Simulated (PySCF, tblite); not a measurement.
# C3H9FSeSi2: geometry, infrared bands and NMR shifts

Aim: predict the infrared bands and NMR shifts of C3H9FSeSi2 (`C=CC[Si@@H](F)[Se][SiH3]`).

The runs use tblite 0.8.0 and PySCF 2.14.0, with density-fitted response routines of our own; the level of theory stands in each step. All values are computed, except where a source is named. Atoms are numbered from 0 throughout.

### 1 Starting geometry

16 atoms, charge 0, multiplicity 1; geometry from: force field or distance geometry start.

Bonds of the start (Å): C0–C1 1.33, C1–C2 1.48, C2–Si3 1.86, Si3–F4 1.66, Si3–Se5 2.29, Se5–Si6 2.30, C0–H7 1.09, C0–H8 1.07, C1–H9 1.08, C2–H10 1.11, C2–H11 1.13, Si3–H12 1.47, Si6–H13 1.47, Si6–H14 1.48, Si6–H15 1.48.

### 2 Optimising the geometry with GFN2-xTB

What the job is given:

```
{"job": {"kind": "relax", "xc": "GFN2-xTB", "basis": "xTB"}, "charge": 0, "multiplicity": 1}
C     -2.277600     0.215400     0.915700
C     -2.257700    -0.474800    -0.223100
C     -1.192300    -0.353200    -1.240600
Si     0.014600     0.939500    -0.676600
F     -0.734100     2.392500    -0.378300
Se     0.987600     0.191500     1.256700
Si     3.248600     0.202400     0.862800
H     -3.106000     0.032700     1.592500
H     -1.545900     0.948800     1.202300
H     -3.050800    -1.191500    -0.389400
H     -0.706600    -1.325400    -1.449000
H     -1.716300     0.032600    -2.160300
H      1.032400     1.106400    -1.718600
H      3.568500     0.014800    -0.558700
H      3.891200    -0.918500     1.588700
H      3.836800     1.463300     1.364700
```

On the command line:

```
OMP_NUM_THREADS=1 python probes_run.py task.json out
```

The driver reads the jobs from task.json and runs them one after another.

What it wrote:

```text
step      E/eV     max force
  0    -610.67025    1.437
  1    -610.77040    0.912
  2    -610.82313    0.906
  3    -610.86955    0.823
  4    -610.93375    0.479
  5    -610.95445    0.350
  6    -610.97965    0.335
  7    -610.99512    0.348
  8    -611.00747    0.222
  9    -611.01438    0.178
 10    -611.02034    0.183
 11    -611.02648    0.211
 12    -611.03263    0.246
 13    -611.03714    0.171
 14    -611.03988    0.119
 15    -611.04193    0.128
 16    -611.04427    0.173
 17    -611.04718    0.214
 18    -611.05026    0.171
 19    -611.05297    0.129
 20    -611.05528    0.117
 21    -611.05745    0.140
 22    -611.05957    0.121
 23    -611.06123    0.083
 24    -611.06227    0.076
 25    -611.06309    0.087
 26    -611.06403    0.104
 27    -611.06507    0.080
 28    -611.06599    0.083
 29    -611.06668    0.071
 30    -611.06724    0.066
 31    -611.06777    0.066
 32    -611.06821    0.047
 33    -611.06854    0.044
 34    -611.06884    0.047
 35    -611.06920    0.077
 36    -611.06965    0.088
 37    -611.07006    0.065
 38    -611.07033    0.033
 39    -611.07049    0.029
 40    -611.07064    0.036
 41    -611.07085    0.048
 42    -611.07113    0.045
 43    -611.07146    0.037
 44    -611.07176    0.040
 45    -611.07199    0.042
 46    -611.07215    0.030
 47    -611.07227    0.025
 48    -611.07238    0.024
 49    -611.07248    0.031
 50    -611.07257    0.036
 51    -611.07267    0.032
 52    -611.07277    0.026
 53    -611.07286    0.027
 54    -611.07295    0.024
 55    -611.07304    0.036
 56    -611.07316    0.039
 57    -611.07331    0.039
 58    -611.07350    0.043
 59    -611.07371    0.034
 60    -611.07396    0.042
 61    -611.07427    0.060
 62    -611.07462    0.063
 63    -611.07496    0.051
 64    -611.07526    0.040
 65    -611.07556    0.056
 66    -611.07597    0.088
 67    -611.07658    0.110
 68    -611.07728    0.094
 69    -611.07785    0.046
 70    -611.07826    0.054
 71    -611.07865    0.074
 72    -611.07914    0.090
 73    -611.07977    0.092
 74    -611.08041    0.056
 75    -611.08108    0.050
 76    -611.08142    0.062
 77    -611.08213    0.074
 78    -611.08287    0.060
 79    -611.08386    0.077
 80    -611.08499    0.087
 81    -611.08604    0.102
 82    -611.08626    0.112
 83    -611.08804    0.082
 84    -611.08895    0.072
 85    -611.09007    0.065
 86    -611.09103    0.077
 87    -611.09217    0.079
 88    -611.09338    0.085
 89    -611.09460    0.092
 90    -611.09188    0.199
 91    -611.09624    0.078
 92    -611.09712    0.072
 93    -611.09693    0.221
 94    -611.09993    0.064
 95    -611.10070    0.054
 96    -611.10180    0.126
 97    -611.10276    0.059
 98    -611.10337    0.048
 99    -611.10405    0.037
100    -611.10430    0.042
101    -611.10459    0.042
102    -611.10488    0.042
103    -611.10510    0.038
104    -611.10528    0.030
105    -611.10548    0.032
106    -611.10565    0.037
107    -611.10581    0.033
108    -611.10605    0.034
109    -611.10631    0.045
110    -611.10654    0.033
111    -611.10669    0.027
112    -611.10684    0.031
113    -611.10707    0.046
114    -611.10747    0.078
115    -611.10808    0.086
116    -611.10893    0.089
117    -611.10983    0.104
118    -611.11115    0.086
119    -611.11218    0.081
120    -611.11306    0.076
121    -611.11396    0.084
122    -611.11511    0.137
123    -611.11637    0.070
124    -611.11796    0.128
125    -611.11903    0.120
126    -611.12006    0.069
127    -611.12096    0.097
128    -611.12155    0.102
129    -611.12239    0.080
130    -611.12356    0.054
131    -611.12404    0.051
132    -611.12439    0.041
133    -611.12471    0.042
134    -611.12502    0.043
135    -611.12534    0.042
136    -611.12573    0.050
137    -611.12611    0.063
138    -611.12653    0.079
139    -611.12702    0.051
140    -611.12746    0.037
141    -611.12767    0.032
142    -611.12805    0.045
143    -611.12853    0.052
144    -611.12896    0.049
145    -611.12945    0.049
146    -611.13008    0.049
147    -611.13070    0.090
148    -611.13108    0.118
149    -611.13197    0.083
150    -611.13274    0.076
151    -611.13357    0.093
152    -611.13473    0.105
153    -611.13618    0.140
154    -611.13465    0.217
155    -611.13867    0.093
156    -611.13988    0.074
157    -611.14112    0.251
158    -611.14364    0.083
159    -611.14505    0.088
160    -611.14382    0.325
161    -611.14922    0.080
162    -611.15099    0.133
163    -611.15240    0.255
164    -611.15531    0.126
165    -611.15720    0.078
166    -611.16053    0.161
167    -611.16273    0.071
168    -611.16415    0.069
169    -611.16301    0.300
170    -611.16813    0.092
171    -611.16970    0.101
172    -611.17179    0.207
173    -611.17402    0.106
174    -611.17523    0.097
175    -611.17726    0.093
176    -611.17823    0.098
177    -611.17994    0.109
178    -611.18113    0.097
179    -611.18182    0.054
180    -611.18213    0.080
181    -611.18279    0.125
182    -611.18313    0.136
183    -611.18379    0.035
184    -611.18423    0.039
185    -611.18440    0.023
186    -611.18450    0.030
187    -611.18456    0.018
188    -611.18461    0.016
189    -611.18465    0.022
190    -611.18469    0.027
191    -611.18473    0.021
192    -611.18479    0.022
193    -611.18487    0.022
194    -611.18497    0.028
195    -611.18510    0.031
196    -611.18524    0.031
197    -611.18540    0.031
198    -611.18555    0.029
199    -611.18570    0.030
200    -611.18586    0.035
201    -611.18609    0.041
202    -611.18643    0.049
203    -611.18703    0.072
204    -611.18811    0.115
205    -611.18977    0.192
206    -611.19197    0.130
207    -611.19389    0.139
208    -611.18219    0.487
209    -611.19519    0.117
210    -611.19566    0.133
211    -611.19725    0.046
212    -611.19796    0.057
213    -611.19884    0.127
214    -611.19958    0.117
215    -611.20120    0.062
216    -611.20179    0.072
217    -611.20252    0.063
218    -611.20285    0.082
219    -611.20335    0.049
220    -611.20363    0.058
221    -611.20396    0.063
222    -611.20412    0.052
223    -611.20425    0.028
224    -611.20434    0.028
225    -611.20443    0.026
226    -611.20450    0.023
227    -611.20459    0.023
228    -611.20466    0.028
229    -611.20474    0.022
230    -611.20481    0.021
231    -611.20486    0.019
232    -611.20492    0.023
233    -611.20496    0.014
234    -611.20500    0.012
235    -611.20502    0.019
236    -611.20507    0.022
237    -611.20513    0.018
238    -611.20519    0.019
239    -611.20526    0.018
240    -611.20533    0.022
241    -611.20544    0.027
242    -611.20558    0.025
243    -611.20574    0.024
244    -611.20590    0.021
245    -611.20603    0.023
246    -611.20614    0.024
247    -611.20626    0.025
248    -611.20640    0.031
249    -611.20658    0.032
250    -611.20682    0.033
251    -611.20700    0.039
252    -611.20715    0.040
253    -611.20733    0.029
254    -611.20743    0.019
255    -611.20747    0.012
256    -611.20750    0.012
257    -611.20752    0.010
258    -611.20755    0.010
```

The steps of the relaxation: (not every step is listed)

```tsv
step	energy from step 0 (eV)	largest force (eV/Å)
0	0.0000	1.4372
1	-0.1001	0.9123
2	-0.1529	0.9059
3	-0.1993	0.8231
4	-0.2635	0.4787
5	-0.2842	0.3500
6	-0.3094	0.3353
7	-0.3249	0.3481
8	-0.3372	0.2220
32	-0.3980	0.0474
56	-0.4029	0.0393
80	-0.4147	0.0866
104	-0.4350	0.0298
128	-0.4513	0.1023
152	-0.4645	0.1052
176	-0.5080	0.0975
200	-0.5156	0.0347
224	-0.5341	0.0284
248	-0.5362	0.0315
253	-0.5371	0.0288
254	-0.5372	0.0191
255	-0.5372	0.0124
256	-0.5372	0.0117
257	-0.5373	0.0104
258	-0.5373	0.0099
```

Distances of close pairs at the start and the end, largest changes first:

```tsv
bond	before (Å)	after (Å)	change (Å)
C2–Si3	1.856	1.900	+0.044
Si3–F4	1.662	1.619	-0.042
C2–H11	1.127	1.092	-0.035
Si6–H14	1.482	1.456	-0.026
Si6–H15	1.479	1.458	-0.021
Si3–Se5	2.290	2.270	-0.020
C2–H10	1.107	1.090	-0.016
Si3–H12	1.466	1.454	-0.012
```

The next job starts from the end point, and lists it.

### 3 Harmonic vibrations with GFN2-xTB

What the job is given:

```
{"job": {"kind": "ir", "xc": "GFN2-xTB", "basis": "xTB"}, "charge": 0, "multiplicity": 1}
C     -2.656382    -0.166941     1.019129
C     -2.258380    -0.392264    -0.219747
C     -1.398455     0.538214    -1.004197
Si     0.408755    -0.049444    -1.002317
F      1.295241     1.090900    -1.734639
Se     1.144001    -0.259183     1.134938
Si     3.246010     0.647993     0.962212
H     -3.255180    -0.875740     1.564224
H     -2.400205     0.742204     1.538287
H     -2.522255    -1.315062    -0.719964
H     -1.749477     0.601986    -2.034337
H     -1.441701     1.539045    -0.570197
H      0.697003    -1.241312    -1.783953
H      3.922344    -0.003261    -0.153059
H      3.850369     0.336216     2.249174
H      3.110712     2.083075     0.743036
```

What it wrote:

```text
mode    cm-1     km/mol
  1      12.6      3.06
  2      34.5      0.61
  3      54.3      0.13
  4      66.0      0.04
  5      81.9      2.20
  6     118.7      1.00
  7     161.8      9.57
  8     189.3     16.31
  9     259.0      7.68
 10     350.0     63.64
 11     363.7     39.61
 12     415.8      3.11
 13     512.6     36.18
 14     530.9     24.48
 15     588.5      1.80
 16     615.0    289.24
 17     653.1     62.63
 18     743.5    561.43
 19     745.8     91.03
 20     758.3    122.89
 21     764.5    204.68
 22     794.7    193.73
 23     802.4    244.46
 24     890.0      8.23
 25     954.3     14.01
 26    1017.3      9.41
 27    1043.7     33.49
 28    1178.0     23.79
 29    1201.1     27.66
 30    1295.7      7.60
 31    1408.5      3.53
 32    1448.1      3.88
 33    1709.4     19.50
 34    2305.7    137.04
 35    2306.5    152.81
 36    2318.6    354.00
 37    2330.9    223.35
 38    2971.3     26.44
 39    2981.3     24.52
 40    3053.6     38.69
 41    3100.3     17.67
 42    3131.1     44.94
```

Which atoms move in the most intense modes:

```tsv
cm⁻¹	km/mol	atoms
615	289.2	H12 75 %
744	561.4	H14 33 %, H13 32 %, H15 18 %
764	204.7	H13 28 %, H15 28 %, C2 17 %
795	193.7	H11 23 %, C2 22 %, H10 19 %, Si3 10 %
802	244.5	Si3 32 %, F4 30 %, C2 13 %, H10 12 %
2306	152.8	H15 89 %
2319	354.0	H12 90 %
2331	223.3	H14 94 %
```

### 4 NMR shieldings: PBE0/pcSseg-1

Settings changed since step 3:

```diff
@@ -1,2 +1,2 @@
-{"job": {"kind": "ir", "xc": "GFN2-xTB", "basis": "xTB"}, "charge": 0, "multiplicity": 1}
+{"job": {"kind": "nmr", "xc": "PBE0", "basis": "pcSseg-1"}, "charge": 0, "multiplicity": 1}
 C     -2.656382    -0.166941     1.019129
```

With the program's defaults for keys left out, this is: GIAO PBE0/pcSseg-1 NMR shielding, non-relativistic, gas phase.

What it wrote:

```text
coarse grid: 63248 points
cycle   1  E = -3199.0519113315  dE = -4.910e-01  |g| = 8.822e-01  |ddm| = 3.722e+00
cycle   2  E = -3199.0034035730  dE =  4.851e-02  |g| = 9.233e-01  |ddm| = 1.181e+00
cycle   3  E = -3199.1293997229  dE = -1.260e-01  |g| = 2.174e-01  |ddm| = 7.945e-01
cycle   4  E = -3199.1356509218  dE = -6.251e-03  |g| = 4.873e-02  |ddm| = 1.633e-01
cycle   5  E = -3199.1361218682  dE = -4.709e-04  |g| = 1.518e-02  |ddm| = 5.261e-02
cycle   6  E = -3199.1361742283  dE = -5.236e-05  |g| = 3.978e-03  |ddm| = 1.438e-02
cycle   7  E = -3199.1361777809  dE = -3.553e-06  |g| = 1.388e-03  |ddm| = 4.277e-03
final grid: 130504 points
cycle   8  E = -3199.1361284544  dE =  6.404e-07  |g| = 2.159e-03  |ddm| = 3.230e-03
cycle   9  E = -3199.1361263727  dE =  2.082e-06  |g| = 3.570e-03  |ddm| = 4.557e-03
cycle  10  E = -3199.1361295947  dE = -3.222e-06  |g| = 2.384e-04  |ddm| = 2.885e-03
cycle  11  E = -3199.1361296084  dE = -1.375e-08  |g| = 2.721e-05  |ddm| = 2.111e-04
cycle  12  E = -3199.1361296085  dE = -1.278e-10  |g| = 6.831e-06  |ddm| = 2.615e-05
converged SCF energy = -3199.1361296085

GIAO shielding tensors (ppm)
atom      isotropic    diamagn.    paramagn.     s11        s22        s33       span
  0 C       60.587     254.512    -193.926    -53.224     76.189    158.795    212.019
  1 C       52.461     259.417    -206.956    -67.523     57.814    167.091    234.614
  2 C      154.218     255.518    -101.300    131.260    158.621    172.774     41.514
  3 Si     318.061     879.310    -561.248    283.575    335.121    335.488     51.912
  4 F      357.672     470.041    -112.369    338.226    350.842    383.948     45.722
  5 Se    2336.320    3007.824    -671.504   2061.944   2326.658   2620.359    558.415
  6 Si     413.839     879.478    -465.638    380.058    413.391    448.070     68.012
  7 H       26.330      29.278      -2.949     23.059     25.920     30.010      6.951
  8 H       26.067      32.461      -6.395     21.502     25.929     30.769      9.267
  9 H       25.901      31.605      -5.705     23.250     26.424     28.028      4.778
 10 H       29.298      30.233      -0.934     25.163     27.574     35.158      9.995
 11 H       29.495      33.048      -3.553     26.761     28.100     33.624      6.862
 12 H       25.767      30.123      -4.356     22.319     23.094     31.887      9.568
 13 H       26.855      28.269      -1.414     22.407     24.744     33.414     11.006
 14 H       27.140      28.529      -1.389     22.777     24.726     33.918     11.140
 15 H       26.957      28.788      -1.831     22.170     25.112     33.590     11.420
```

Wall time 39 s (1 thread of Intel Xeon 6975P-C, shared host); peak memory 0.85 GiB.

Shifts follow as δ = σ(reference) − σ, with reference shieldings (ppm) from runs at the same level and on the same kind of geometry: ¹H TMS 31.72, ¹³C TMS 186.9, ²⁹Si TMS 349.2, ¹⁹F CFCl3 170.9, ⁷⁷Se Me2Se 1758. The references are single molecules in the gas phase, so shifts against H2O, NH3, PH3, H3PO4 or CFCl3 are not on the usual liquid scales and can be off by tens of ppm. Atoms listed in one row are averaged.

```tsv
atoms	environment	σ (ppm)	δ (ppm)
C1	alkene CH	52.5	134.5
C0	terminal =CH2 carbon	60.6	126.3
C2	allylic sp3 CH2 bonded to Si	154.2	32.7
H12	hydrogen on a silicon bonded to C, F, Se	25.77	5.95
H9	hydrogen on an alkene CH	25.90	5.82
H8	hydrogen on a terminal =CH2 carbon	26.07	5.65
H7	hydrogen on a terminal =CH2 carbon	26.33	5.39
H13, H14, H15	hydrogen on a silicon bonded to Se	26.98	4.73
H10	hydrogen on an allylic sp3 CH2 bonded to Si	29.30	2.42
H11	hydrogen on an allylic sp3 CH2 bonded to Si	29.49	2.22
Si3	silicon bonded to C, F, Se, H	318.1	31.1
Si6	silicon bonded to Se, 3 H	413.8	-64.7
F4	fluorine bonded to Si	357.7	-186.7
Se5	selenium bonded to 2 Si	2336	-578
```

The run also stored atomic charges by several schemes (e):

```tsv
atoms	Mulliken	IAO	Hirshfeld	ESP fit
C0	-0.13	-0.32	-0.10	-0.39
C1	-0.28	-0.14	-0.04	-0.15
C2	-0.48	-0.56	-0.16	-0.28
Si3	1.06	1.09	0.40	0.54
F4	-0.43	-0.54	-0.20	-0.28
Se5	-0.65	-0.36	-0.14	-0.30
Si6	0.52	0.51	0.29	0.23
```

Mayer bond orders: C0–C1 1.97, C1–C2 1.03, C2–Si3 0.90, Si3–F4 0.89, Si3–Se5 0.95, Se5–Si6 0.90.

The fields below are evaluated on a grid from the run's orbitals.

Frontier orbitals at PBE0/pcSseg-1, with the share of their density that lies nearest to each atom:

```tsv
orbital	energy (eV)	lies on
HOMO	-6.97	Se5 73 %
LUMO	-0.46	Si3 18 %; Se5 13 %; Si6 12 %
```

ELF in a plane through or near 5 of the atoms.

Ten even steps from '0' (0.00) to '9' (1.00):
```
0000000000000000000000000000
0000000000000000000000000000
0000011000000000000000000000
0001798100123200000143000000
0006999401466510011698400000
0029999712688720134899700000
0018999746525830354699400000
0004994147262630475265100000
0001423618242620489862100000
0000441317537720363562100000
0002899743376235572562100000
0003999930131718676651000000
0002999800123618542110000000
0000689200241116442000000000
0000001001332211156000000000
0000000001220000023000000000
0000000000000000000000000000
0000000000000000000000000000
0000000000000000000000000000
0000000000000000000000000000
```
The map spans 13.3 Å across and 9.0 Å up, centred on the molecule. Atoms in the plane (x, y in Å): C0 (2.6, 1.3), C1 (2.3, 0.0), Si3 (-0.3, -1.0), Si6 (-3.4, 0.6), H14 (-4.0, 1.8).

log10 of the density (e/Å³) in the same plane.

Ten even steps from ' ' (-4.0) to '@' (1.8):
```
                                                        
          ....                                          
      ..::::::::..::::::::::........::::::::..          
    ..::--------::----------::::::----------::..        
  ..::--==++++==--==========------====++++==--::        
  ..::==++****++====++++++++==--==++++****++==::..      
  ..--==++####**++****##****====++****####++==--..      
  ..::==++**********##@@##**++==++**####**++==--..      
  ..::--++**##%%****##%%##**++==++**####**++==--..      
  ..::--++**##%%************++++++**####**==--::..      
  ..::--++******++++++************######**==--::        
  ..::--++****++++==++++##@@************++==--::        
    ::--==++++======++++##@@##******++++==--::..        
    ..::--====----==++****##****++++++==--::..          
      ..::::::::::==++++++++++========--::..            
        ........::--==++======----==--::..              
                ..::----------::::::::....              
                  ..::::::::::........                  
                                                        
                                                        
```
The map spans 13.3 Å across and 9.0 Å up, centred on the molecule. Atoms in the plane (x, y in Å): C0 (2.6, 1.3), C1 (2.3, 0.0), Si3 (-0.3, -1.0), Si6 (-3.4, 0.6), H14 (-4.0, 1.8).

On the surface of density 0.002 e/bohr³ the electrostatic potential runs from -0.95 V near F4 to 1.32 V near H12.

### 5 Outcome

| quantity | value |
| --- | --- |
| strongest single infrared mode (GFN2-xTB) | 744 cm⁻¹, 561 km/mol |
| zero-point energy (GFN2-xTB) | 66.1 kcal/mol |
| ¹³C shifts against TMS (PBE0/pcSseg-1) | 134.5, 126.3, 32.7 ppm |
| ¹H shifts against TMS (PBE0/pcSseg-1, means over atoms taken as alike) | 5.95, 5.82, 5.65, 5.39, 4.73, 2.42, 2.22 ppm |
| ²⁹Si shifts against TMS (PBE0/pcSseg-1) | 31.1, -64.7 ppm |
| ¹⁹F shifts against CFCl3 (PBE0/pcSseg-1) | -186.7 ppm |
| ⁷⁷Se shifts against Me2Se (PBE0/pcSseg-1) | -578 ppm |
| surface potential, least and greatest | -0.95 V and 1.32 V |

In words: Over 258 steps the energy fell by 0.537 eV; of the close pairs, C2–Si3 changed most, 1.856 to 1.900 Å. All 42 modes are real, so the xTB geometry is a minimum. Unscaled tight-binding wavenumbers are off by several per cent, some by more. Its intensities can rank the bands wrongly. C1 (alkene CH) lies farthest downfield among carbon, at 134.5 ppm; the olefinic region. At PBE0/pcSseg-1: The largest span, 558 ppm, is at Se5, where the paramagnetic term is -672 ppm. At PBE0/pcSseg-1, counted by nearest atom on the grid, the HOMO lies on Se5 73 %, the LUMO on Si3 18 %; Se5 13 %. Spin-orbit coupling is left out, which matters for shieldings and couplings at and beside the heavy atoms.
